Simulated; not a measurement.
# Ti5WC6: further runs on a relaxed guess, part 3 of 3

The task, for Ti5WC6: see whether it has a gap, which orbitals make up the states near it and how charge is shared, tighten the relaxation, test it by its phonons and see how the gap depends on the level of theory.

DFT PBE, scalar-relativistic, plane waves, PAW. Earlier steps stand in the parts before.

## (6) Phonons on a q mesh

Contents of input.yaml:

```yaml
crystal:
  lattice:
    - [3.0705299046, 0.0, 0.0]
    - [0.0, 3.0705299046, 0.0]
    - [0.0, 0.0, 12.9838348932]
  atoms:
    - { symbol: Ti, position: [0.0, 0.0, 0.8305831669] }
    - { symbol: Ti, position: [0.5, 0.5, 0.6657769794] }
    - { symbol: Ti, position: [0.0, 0.0, 0.5] }
    - { symbol: Ti, position: [0.5, 0.5, 0.3342230206] }
    - { symbol: Ti, position: [0.0, 0.0, 0.1694168331] }
    - { symbol: W, position: [0.5, 0.5, 0.0] }
    - { symbol: C, position: [0.0, 0.0, 0.6667987681] }
    - { symbol: C, position: [0.5, 0.5, 0.5] }
    - { symbol: C, position: [0.0, 0.0, 0.3332012319] }
    - { symbol: C, position: [0.5, 0.5, 0.1659458971] }
    - { symbol: C, position: [0.0, 0.0, 0.0] }
    - { symbol: C, position: [0.5, 0.5, 0.8340541029] }
basis:
  ecutwfc: 420
kpoints:
  mp_grid: { grid: [12, 12, 4] }
hamiltonian:
  xc: pbe
scf:
  occupations: { method: fermi_dirac, width: 0.15 }
output:
  eigenvalues: true
phonons:
  method: dfpt
  qmesh: [2, 2, 1]
  temperatures: { t_max: 1000, t_step: 100 }
  qpath:
    path:
      - [[0.0, 0.0, 0.0], [0.0, 0.5, 0.0], [0.5, 0.5, 0.0], [0.0, 0.0, 0.0], [0.0, 0.0, 0.5], [0.0, 0.5, 0.5], [0.5, 0.5, 0.5], [0.0, 0.0, 0.5]]
      - [[0.0, 0.5, 0.0], [0.0, 0.5, 0.5]]
      - [[0.5, 0.5, 0.0], [0.5, 0.5, 0.5]]
    npoints: 8
```

Started as:

```bash
> dft run input.yaml --threads 4 --pin off --max-ram 8192MiB --backend cpu --events-out ev --progress --plain --runs-dir out
```

The program printed, cut to the lines that bear on the results:

```text
Warning: RAYON_NUM_THREADS=4 ignored (pool sized by the plan → 4); use --threads N
band count auto-derived: 63 (N_el = 98.0; filled up to band 49; 61 by the electrons, moments and atoms)
[...]
Pseudopotentials: kind: paw
Pseudopotential: Ti, paw, valence charge 12, recommended cutoff 420 eV (normal), Ti.paw
Pseudopotential: W, paw, valence charge 14, recommended cutoff 420 eV (normal), W.paw
[...]
  sum rule: each row above includes the acoustic sum rule's correction from the zone centre's row sums; it moved no ω² by more than (2.37 cm⁻¹)²
  mesh force constants: q→R imaginary residual 1.06e-17; ASR residual 9.852e-4 → 0.000e0 eV/Å²; symmetrization residual 1.776e-14 eV/Å²
  interpolated dispersion: 75 rows × 36 modes
  density of states and harmonic sums: on the 20×20×5 q-mesh, interpolated from the force constants of a 2×2×1 supercell (no non-analytic term)
  largest difference from the sums on the solved wave vectors: F 2.01e-1 eV, S 3.04e-4 and C_V 1.03e-4 eV/K
[...]
```

Wall time 37 min (4 threads of Arm Neoverse V1, shared host); peak memory 3.3 GiB.

From phbands.tsv, interpolated from the 2×2×1 mesh, the frequencies at the labelled points (cm⁻¹; i: imaginary):

```
point                                                                                                                                      frequencies
    X   42i 78 113 228 235 236 243 244 247 260 262 264 272 359 382 397 422 427 548 556 565 566 569 572 572 574 575 577 594 636 661 672 679 699 700 722
    M  125 125 156 276 289 289 291 291 302 302 318 318 323 329 335 335 344 344 536 536 546 550 552 552 555 555 579 579 587 587 597 597 609 618 619 620
    Z       54 54 78 78 92 127 164 164 208 208 212 256 256 275 275 292 327 347 502 502 514 514 515 515 521 521 522 545 545 552 552 567 614 618 635 640
    R   42i 78 114 231 232 236 243 244 246 260 265 268 268 367 373 399 423 425 548 558 566 566 568 571 572 574 575 578 594 644 661 665 675 689 706 728
    A  125 125 157 273 290 291 291 295 302 302 319 319 323 327 334 334 344 344 538 538 543 543 559 561 568 568 573 573 582 587 588 588 597 597 631 641
```

Phonon density of states in bins of 40 cm⁻¹:

(bin centre (cm⁻¹), share of modes (%)): (-40, 0.1), (0, 0.2), (40, 0.6), (80, 3.6), (120, 3.9), (160, 1.7), (200, 3.1), (240, 9.2), (280, 12.3), (320, 5.9), (360, 6.5), (400, 2.6), (440, 0.2), (480, 0.0), (520, 3.7), (560, 24.3), (600, 9.3), (640, 8.4), (680, 3.8), (720, 0.5)

With imaginary modes the harmonic sums leave part of the spectrum out, so they are not quoted.

## (7) Level of theory: LDA

Contents of input.yaml:

```yaml
crystal:
  lattice:
    - [3.0690641, 0.0, 0.0]
    - [0.0, 3.0690641, 0.0]
    - [0.0, 0.0, 12.9884296]
  atoms:
    - { symbol: Ti, position: [0.0, 0.0, 0.830397] }
    - { symbol: Ti, position: [0.5, 0.5, 0.665626] }
    - { symbol: Ti, position: [0.0, 0.0, 0.5] }
    - { symbol: Ti, position: [0.5, 0.5, 0.334374] }
    - { symbol: Ti, position: [0.0, 0.0, 0.169603] }
    - { symbol: W, position: [0.5, 0.5, 0.0] }
    - { symbol: C, position: [0.0, 0.0, 0.666803] }
    - { symbol: C, position: [0.5, 0.5, 0.5] }
    - { symbol: C, position: [0.0, 0.0, 0.333197] }
    - { symbol: C, position: [0.5, 0.5, 0.165906] }
    - { symbol: C, position: [0.0, 0.0, 0.0] }
    - { symbol: C, position: [0.5, 0.5, 0.834094] }
basis:
  ecutwfc: 420
kpoints:
  mp_grid: { grid: [12, 12, 4] }
  band_path:
    path:
      - [[0.0, 0.0, 0.0], [0.0, 0.5, 0.0], [0.5, 0.5, 0.0], [0.0, 0.0, 0.0], [0.0, 0.0, 0.5], [0.0, 0.5, 0.5], [0.5, 0.5, 0.5], [0.0, 0.0, 0.5]]
      - [[0.0, 0.5, 0.0], [0.0, 0.5, 0.5]]
      - [[0.5, 0.5, 0.0], [0.5, 0.5, 0.5]]
    npoints: 10
hamiltonian:
  xc: lda
scf:
  occupations: { method: gaussian, width: 0.1 }
  n_extra_bands: 30
output:
  forces: true
  stress: true
  eigenvalues: true
  populations: true
  dos: { projected: true, de: 0.02, nscf_kmesh: { grid: [15, 15, 5] } }
  bader: false
  write_density: true
  write_potential: true
  elf: true
  volumetric_format: npy
```

Started as:

```bash
> dft run input.yaml --threads 4 --pin off --max-ram 8192MiB --backend cpu --events-out ev --progress --plain --runs-dir out
```

The program printed:

```text
Warning: RAYON_NUM_THREADS=4 ignored (pool sized by the plan → 4); use --threads N
scf.n_extra_bands = 30 over 49 filled bands (N_el = 98.0): the run solves 79 bands
[... 5 set-up lines as earlier in the session ...]
Functional definition: SPW92
  exchange = slater_x
  correlation = pw_c
Crystal: 12 atoms, lattice volume = 122.340 Å³
Basis set: ecut = 420 eV, 2387 PW (Γ)
Bands: 79, of which v1, the nominal top of the filled ones, is band 49 counted from 1 (48 counted from 0)
[... 2 set-up lines as earlier in the session ...]
k-points: 84 of 576
[... 4 set-up lines as earlier in the session ...]
PAW frozen core: Ti, regenerated for the run's functional, and the local potential with it (the file was generated under x = pbe(κ = 0.804, μ = 0.2195149727645171), c = pbe(β = 0.06672455060314922))
PAW frozen core: W, regenerated for the run's functional, and the local potential with it (the file was generated under x = pbe(κ = 0.804, μ = 0.2195149727645171), c = pbe(β = 0.06672455060314922))
PAW frozen core: C, regenerated for the run's functional, and the local potential with it (the file was generated under x = pbe(κ = 0.804, μ = 0.2195149727645171), c = pbe(β = 0.06672455060314922))
[... 5 set-up lines as earlier in the session ...]
Functional: x = slater, c = lda
SCF iter   1: F=—  HF=-23848.848292 eV  |F-HF|=—  |Δ(HF+E_count)|=         —  Δρ=9.54e-3  dr2=6.15e-1  ethr=1.77e-3  ⟨swp⟩=5.0  Hψ=24892  notcnv=0  defer=319
preconditioner: auto → Kerker (q_TF=auto, 2.629 Å⁻¹)  [metal: Δε(μ)=0.005 eV  Ē_g=8.935 eV  σ=0.100 eV  W_gap=0.03  n_scr=38 (ndim 8)  ℏωp=23.7 eV  f_vac=0.000  D(μ)=3.17/eV (n_scr^D=20)]
SCF iter   2: F=—  HF=-23848.826757 eV  |F-HF|=—  |Δ(HF+E_count)|=   2.15e-2  Δρ=6.01e-3  dr2=3.28e-1  ethr=6.27e-4  ⟨swp⟩=1.0  Hψ=7644  notcnv=0  defer=444
SCF iter   3: F=—  HF=-23848.807327 eV  |F-HF|=—  |Δ(HF+E_count)|=   1.94e-2  Δρ=1.04e-3  dr2=1.40e-2  ethr=3.35e-4  ⟨swp⟩=1.7  Hψ=4958  notcnv=0  defer=444
SCF iter   4: F=—  HF=-23848.806377 eV  |F-HF|=—  |Δ(HF+E_count)|=   9.50e-4  Δρ=3.28e-4  dr2=5.72e-4  ethr=1.42e-5  ⟨swp⟩=1.2  Hψ=4729  notcnv=0  defer=444
SCF iter   5: F=—  HF=-23848.806318 eV  |F-HF|=—  |Δ(HF+E_count)|=   5.92e-5  Δρ=8.94e-5  dr2=3.83e-5  ethr=5.84e-7  ⟨swp⟩=1.4  Hψ=4781  notcnv=0  defer=444
SCF iter   6: F=—  HF=-23848.806316 eV  |F-HF|=—  |Δ(HF+E_count)|=   1.65e-6  Δρ=1.60e-5  dr2=3.05e-7  ethr=3.91e-8  ⟨swp⟩=1.2  Hψ=6690  notcnv=0  defer=520
SCF iter   7: F=-23848.806316 eV  HF=-23848.806316 eV  |F-HF|=3.07e-8  |Δ(HF+E_count)|=   6.54e-8  Δρ=4.92e-6  dr2=3.87e-8  ethr=1.02e-10  ⟨swp⟩=14.7  Hψ=42896  notcnv=0
SCF 1 converged in 7 iterations: F = -23848.806316 eV  dr2 = 3.87e-8
NSCF: frozen V_eff on 93 k-points
NSCF: frozen V_eff on 108 k-points
SCF converged after 7 iterations
Free energy (F): -23848.806316 eV
Harris-Foulkes:  -23848.806316 eV  (|F-HF|=3.07e-8)
Internal energy: -23848.788725 eV  (E = F + TS)
E sigma→0 (E₀):  -23848.797520 eV
Entropy (-TS):   -0.017591 eV (-1.466 meV/atom)
Fermi energy:    15.820362 eV
--- Per-component energies (eV) ---
  E_band       = -635.305543
  E_kinetic    = 2350.728595
  E_local      = -4592.650971  (includes V_loc(G=0)·N_el)
  E_nonlocal   = 216.969145
  E_hartree    = 1813.533315
  E_xc         = -1044.672584
  E_vxc        = -1216.220595  (∫ρ·V_xc dr)
  E_paw        = -13846.186837  (= ΣΔE_a)
  E_vpaw       = -1021.199271  (= ΣTr[D̂ρ^β])
  E_aug_tail   = 0.000584  (compensation charges beyond the density's cutoff)
  E_ewald      = -8748.799872
  E_core_change = 2.289900  (= ΣΔE_core)
  E_smearing   = -0.017591  (= −TS)
  E_closure    = -0.000000  (closes the sum)
  Σ components = -23848.806316   (vs F -23848.806316, Δ=0.00e0)
--- Forces (eV/Å), atoms counted from 1 ---
  atom   1  Ti    -0.00000000     0.00000000     0.00325485
  atom   2  Ti     0.00000000     0.00000000    -0.00486858
  atom   3  Ti     0.00000000     0.00000000     0.00000000
  atom   4  Ti    -0.00000000     0.00000000     0.00486858
  atom   5  Ti     0.00000000     0.00000000    -0.00325485
  atom   6  W      0.00000000    -0.00000000    -0.00000000
  atom   7  C      0.00000000     0.00000000     0.01198349
  atom   8  C      0.00000000    -0.00000000     0.00000000
  atom   9  C     -0.00000000     0.00000000    -0.01198349
  atom  10  C     -0.00000000     0.00000000    -0.05539628
  atom  11  C      0.00000000     0.00000000     0.00000000
  atom  12  C      0.00000000     0.00000000     0.05539628
  max |Σ_I F_I| component: 2.31e-28 eV/Å
--- Stress (GPa, compression-positive) ---
      -13.179055       0.000000       0.000000
        0.000000     -13.179055       0.000000
        0.000000       0.000000     -13.250939
  P = ⅓ Tr σ = -13.2030 GPa (-132.030 kbar)
--- Band table (eV; the first three rows and the last of 84) ---
  k-point 0: bands = ["-59.3310", "-40.5645", "-40.5644", "-40.2929", "-40.2755", "-40.1967", "-23.5339", "-23.4800", "-23.4800", "-17.2534", "-17.2478", "-17.0464", "-17.0464", "-17.0458", "-17.0458", "-16.9921", "-16.8614", "-16.7873", "-16.7873", "-16.7466", "-16.7466", "-16.6853", "-16.6500", "-16.6500", "1.8560", "3.6892", "3.9526", "4.4798", "5.2732", "5.6274", "10.8772", "11.0171", "11.3890", "12.1685", "12.9014", "13.1959", "13.8653", "13.8653", "14.0924", "14.0924", "14.1090", "14.2371", "15.0127", "15.2736", "15.2736", "15.2793", "15.2793", "15.4581", "15.5168", "15.5168", "15.9047", "16.0320", "16.0320", "16.1425", "16.7461", "16.7461", "16.8410", "17.0781", "17.3715", "17.3801", "17.7493", "17.9894", "18.3054", "18.4295", "18.4295", "18.5074", "18.5074", "18.9073", "18.9073", "19.3751", "19.3751", "19.4417", "19.4417", "20.4363", "20.6574", "21.5868", "21.9811", "22.2608", "25.0691"]
  k-point 1: bands = ["-59.3310", "-40.5645", "-40.5643", "-40.2929", "-40.2755", "-40.1968", "-23.5339", "-23.4800", "-23.4800", "-17.2565", "-17.2444", "-17.0466", "-17.0466", "-17.0457", "-17.0457", "-16.9929", "-16.8607", "-16.7873", "-16.7873", "-16.7465", "-16.7465", "-16.6854", "-16.6500", "-16.6500", "1.8584", "3.6257", "4.0042", "4.5476", "5.1857", "5.6519", "10.9292", "11.0582", "11.3890", "12.1306", "12.4016", "13.8643", "13.8643", "13.8960", "14.0510", "14.0911", "14.0911", "14.3418", "14.9047", "15.2521", "15.2521", "15.3660", "15.3660", "15.5048", "15.5048", "15.5420", "15.8817", "15.8817", "15.8945", "15.9047", "16.1196", "16.9410", "16.9410", "17.3265", "17.4429", "17.7153", "17.9932", "18.0099", "18.0633", "18.0633", "18.3010", "18.7815", "18.7815", "18.9630", "18.9630", "19.3397", "19.3397", "19.4183", "19.4183", "19.8558", "21.1000", "21.6937", "21.8624", "22.1994", "25.0871"]
  k-point 2: bands = ["-59.3310", "-40.5645", "-40.5643", "-40.2929", "-40.2755", "-40.1968", "-23.5339", "-23.4800", "-23.4800", "-17.2584", "-17.2422", "-17.0467", "-17.0467", "-17.0456", "-17.0456", "-16.9937", "-16.8600", "-16.7873", "-16.7873", "-16.7465", "-16.7465", "-16.6856", "-16.6500", "-16.6500", "1.8607", "3.5786", "4.0371", "4.6383", "5.0834", "5.6706", "10.9942", "11.1002", "11.3891", "12.0929", "12.1387", "13.8633", "13.8633", "14.0181", "14.0901", "14.0901", "14.4435", "14.7464", "14.7907", "14.9671", "15.2549", "15.2549", "15.4643", "15.4643", "15.4922", "15.4922", "15.6140", "15.7231", "15.7231", "15.9047", "16.0927", "17.1606", "17.1606", "17.3090", "17.4842", "17.6781", "17.8059", "17.8059", "18.0280", "18.2963", "18.7467", "18.8766", "18.8766", "19.0485", "19.0485", "19.2255", "19.3338", "19.3338", "19.3541", "19.3541", "21.4646", "21.5985", "21.8790", "22.0733", "25.1062"]
  k-point 83: bands = ["-59.3024", "-40.5112", "-40.5111", "-40.2278", "-40.2277", "-40.1641", "-23.7717", "-23.7717", "-23.4671", "-17.2829", "-17.2829", "-17.2789", "-17.2789", "-17.1606", "-17.1562", "-17.0352", "-17.0352", "-16.9583", "-16.9583", "-16.8456", "-16.8416", "-16.8341", "-16.8341", "-16.7766", "3.5253", "5.0123", "5.6450", "5.8603", "6.1916", "6.2035", "11.0308", "11.0308", "11.2351", "11.2351", "11.8613", "12.3188", "12.3321", "12.3321", "12.3658", "12.3658", "12.9354", "12.9354", "13.4364", "13.4364", "14.1145", "14.3293", "14.3805", "14.6089", "15.5119", "15.5119", "16.1179", "16.1179", "17.9672", "17.9672", "18.1696", "18.1696", "18.4168", "18.8101", "18.8120", "18.8550", "18.8688", "18.8688", "18.8867", "18.9120", "18.9481", "19.1041", "19.1060", "19.1284", "19.1284", "19.1680", "20.4181", "20.5913", "20.6247", "20.8958", "21.1839", "21.4366", "21.4415", "21.9565", "25.8085"]
--- Löwdin populations: 12 sites ---
  site symbol       q [e]
     0     Ti     11.2216
     1     Ti     11.1913
     2     Ti     11.1908
     3     Ti     11.1913
     4     Ti     11.2216
     5      W     13.0570
     6      C      4.7619
     7      C      4.7646
     8      C      4.7619
     9      C      4.7832
    10      C      4.7585
    11      C      4.7832
  spilling = 0.003194 (of n_electrons = 98.000000)
```

It took 39 s on 4 threads of Arm Neoverse V1, shared host; peak memory 1.1 GiB.

By site:

```
atom  Löwdin electrons
 Ti1             11.22
 Ti2             11.19
 Ti3             11.19
 Ti4             11.19
 Ti5             11.22
  W6             13.06
  C7              4.76
  C8              4.76
  C9              4.76
 C10              4.78
 C11              4.76
 C12              4.78
```

The Löwdin counts miss 0.31 of the 98 electrons, which the atomic orbitals do not span, so they are no charges.

From bands.tsv, the levels nearest the Fermi level at the path's corners, in eV from the Fermi level:

```
point  band 46  band 47  band 48  band 49  band 50  band 51  band 52  band 53
    Γ    -0.54    -0.54    -0.36    -0.30    -0.30     0.08     0.21     0.21
    X    -2.90    -2.83    -2.80     0.82     1.63     1.66     2.12     2.18
    M    -2.15    -0.74    -0.74    -0.57    -0.48     1.18     1.18     1.25
    Γ    -0.54    -0.54    -0.36    -0.30    -0.30     0.08     0.21     0.21
    Z    -0.56    -0.36    -0.36    -0.33    -0.33    -0.21    -0.10    -0.10
    R    -2.89    -2.83    -2.82     0.86     1.66     1.75     1.92     2.09
    A    -1.49    -1.44    -1.21    -0.31    -0.31     0.30     0.30     2.15
    Z    -0.56    -0.36    -0.36    -0.33    -0.33    -0.21    -0.10    -0.10
    X    -2.90    -2.83    -2.80     0.82     1.63     1.66     2.12     2.18
    R    -2.89    -2.83    -2.82     0.86     1.66     1.75     1.92     2.09
    M    -2.15    -0.74    -0.74    -0.57    -0.48     1.18     1.18     1.25
    A    -1.49    -1.44    -1.21    -0.31    -0.31     0.30     0.30     2.15
```

States per cell in windows of 1 eV, from dos.tsv and pdos.tsv (zero at the Fermi level):

| from | to | total | Ti 3d | W 5d | C 2p |
| --- | --- | --- | --- | --- | --- |
| -8 | -7 | 0.48 | 0.04 | 0.15 | 0.21 |
| -7 | -6 | 1.64 | 0.15 | 0.49 | 0.75 |
| -6 | -5 | 3.83 | 0.59 | 0.88 | 1.91 |
| -5 | -4 | 6.16 | 1.34 | 1.05 | 3.13 |
| -4 | -3 | 9.15 | 3.07 | 0.55 | 4.99 |
| -3 | -2 | 10.18 | 4.61 | 0.32 | 4.97 |
| -2 | -1 | 4.02 | 1.68 | 0.18 | 2.04 |
| -1 | 0 | 2.50 | 1.00 | 0.38 | 1.04 |
| 0 | 1 | 4.27 | 2.27 | 0.89 | 0.97 |
| 1 | 2 | 7.38 | 5.00 | 1.11 | 1.03 |
| 2 | 3 | 13.30 | 10.31 | 1.11 | 1.49 |
| 3 | 4 | 12.05 | 8.26 | 0.55 | 2.76 |
| 4 | 5 | 4.68 | 2.47 | 0.24 | 1.38 |
| 5 | 6 | 6.11 | 3.04 | 0.26 | 1.55 |

Below -8 eV lie 60 or so more states.

Density in a lattice plane of the grid's cell (edges 3.07 and 12.99 Å, at 0.500 of the third edge), which holds Ti and W and C.

Ten even steps from ' ' (0.13 e/Å³) to '@' (9.46 e/Å³):
```
    ..--..  
            
    ......  
      ..    
            
    ::**::  
    ==@@==  
            
      ..    
    ......  
      ..    
            
    ==@@==  
    ::**::  
            
      ..    
    ......  
            
    ..--..  
    ==--==  
```
Columns run along the first of these edges and rows up along the second, over one cell in 6 and 20 even steps from the bottom left corner. Atoms in the plane (fractional): Ti at (0.50, 0.67), Ti at (0.50, 0.33), W at (0.50, 0.00), C at (0.50, 0.50), C at (0.50, 0.17), C at (0.50, 0.83).

ELF in the same plane.

Ten even steps from ' ' (0.00) to '@' (0.79):
```
::..++%%++..
..==######==
::##%%..%%##
::##@@##@@##
::::------::
::..******..
::..##..##..
::....==....
::**@@@@@@**
::%%%%  %%%%
::**@@@@@@**
::....==....
::..##..##..
::..******..
::::------::
::##@@##@@##
::##%%..%%##
..==######==
::..++%%++..
--::%%  %%::
```
Columns run along the first of these edges and rows up along the second, over one cell in 6 and 20 even steps from the bottom left corner. Atoms in the plane (fractional): Ti at (0.50, 0.67), Ti at (0.50, 0.33), W at (0.50, 0.00), C at (0.50, 0.50), C at (0.50, 0.17), C at (0.50, 0.83).

Both are smooth fields of the valence electrons: close to the nuclei they are not physical.

Maxima of ELF outside the ion cores: 0.81 in the shell around C, 0.8 Å from C.

## (8) Comparison of the levels of theory

```csv
level,gap (eV),pressure (GPa),CPU time,against the first
PBE,0.00,0.0,2.4 min,× 1
LDA,0.00,-13.2,2.6 min,× 1
```

All at the geometry relaxed with the first.

## (9) Results

The summary covers parts 1 to 3.

| quantity | value |
| --- | --- |
| gap | none (metal) |
| states at the Fermi level | 3.03 per eV per cell |
| highest frequency on the q mesh | 722 cm⁻¹ |
| lowest mode on the q mesh | 42i cm⁻¹ at q = (0.000, -0.500, 0.000) |
| gap (LDA) | none (metal) |
| states at the Fermi level (LDA) | 3.16 per eV per cell |

**Reading.** Bands cross the Fermi level: a metal at this level of theory. Of the projected weight within 0.25 eV of the Fermi level, the largest part is Ti 3d (44 %) and C 2p (30 %). The structure is dynamically unstable: at q = (0.00, -0.50, 0.00) a mode is imaginary, 42i cm⁻¹, so a larger cell with that distortion lies lower. The q mesh is coarse, so values between its points are rough. All levels find a metal. At this fixed cell LDA gives -13.2 GPa, so it would relax to a smaller volume. Spin-orbit coupling is left out, which matters for the bands of W. In a metal such response values depend on mesh and smearing, which were not converged here.
